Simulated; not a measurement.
Run this with the program through its Python package and show what comes out.

Script `pa_h5nsn.py`:
```python
"""Adding a proton to H5NSn."""

import dft
import numpy as np

GEOMETRY = """
N    -0.52030   -1.27380    0.12350
Sn    0.07000    0.70960   -0.14120
H     0.02410   -1.82770   -0.48430
H    -0.30870   -1.46820    1.10490
H    -0.12050    1.17070   -1.83420
H    -0.87310    1.79180    0.87710
H     1.78980    0.82960    0.30850
"""

molecule = dft.Crystal.molecule()
for line in GEOMETRY.strip().splitlines():
    symbol, *xyz = line.split()
    molecule = molecule.atom(symbol, [float(v) for v in xyz])

job = (
    molecule.calculation()
    .basis(gaussian="def2-TZVP")
    .correlation("MP2")
)
symbols = [site.symbol for site in molecule.cartesian_sites]
start = np.array([site.position_ang for site in molecule.cartesian_sites], dtype=float)
rep = job.relax(force_tolerance=0.01, max_steps=100).run(threads=1).report
end = np.array(rep["positions_ang"])

# put the proton on the side away from the neighbours, slightly off axis
away = sum((end[0] - end[j]) / np.linalg.norm(end[0] - end[j]) for j in [1, 2, 3]) + np.array([0.15, 0.1, -0.2])
proton = end[0] + 1.0 * away / np.linalg.norm(away)
acid = dft.Crystal.molecule()
for symbol, place in zip(symbols, end):
    acid = acid.atom(symbol, place.tolist())
acid = acid.atom("H", proton.tolist())
protonated = (
    acid.calculation()
    .basis(gaussian="def2-TZVP")
    .correlation("MP2")
    .charge(1)
    .relax(force_tolerance=0.01, max_steps=80)
)
after = protonated.run(threads=1).report
xyz = np.array(after["positions_ang"])
reach = np.linalg.norm(xyz[:-1] - xyz[-1], axis=1)
print(f"base {rep['free_energy_ev']:.5f} eV, protonated {after['free_energy_ev']:.5f} eV")
print(f"the proton ends {reach.min():.3f} A from {symbols[reach.argmin()]}{reach.argmin()}")
print(f"electronic proton affinity {96.485332 * (rep['free_energy_ev'] - after['free_energy_ev']):.1f} kJ/mol")
```

```console
$ python pa_h5nsn.py
base -7381.25293 eV, protonated -7391.26021 eV
the proton ends 1.021 A from N0
electronic proton affinity 965.6 kJ/mol
```

Caveats:
- Total energies depend on the basis set; only differences at equal settings carry meaning.
- The proton is put on one chosen atom, which needn't be the most basic site, so the molecule's proton affinity can be higher; the ends are stationary points, not checked by frequencies, and zero-point and thermal terms count only where printed.
- def2 sets replace the cores of elements past krypton by effective core potentials.
- The whole script took 46 s on 1 thread of Arm Neoverse V2 (shared host), peak memory 0.36 GiB.
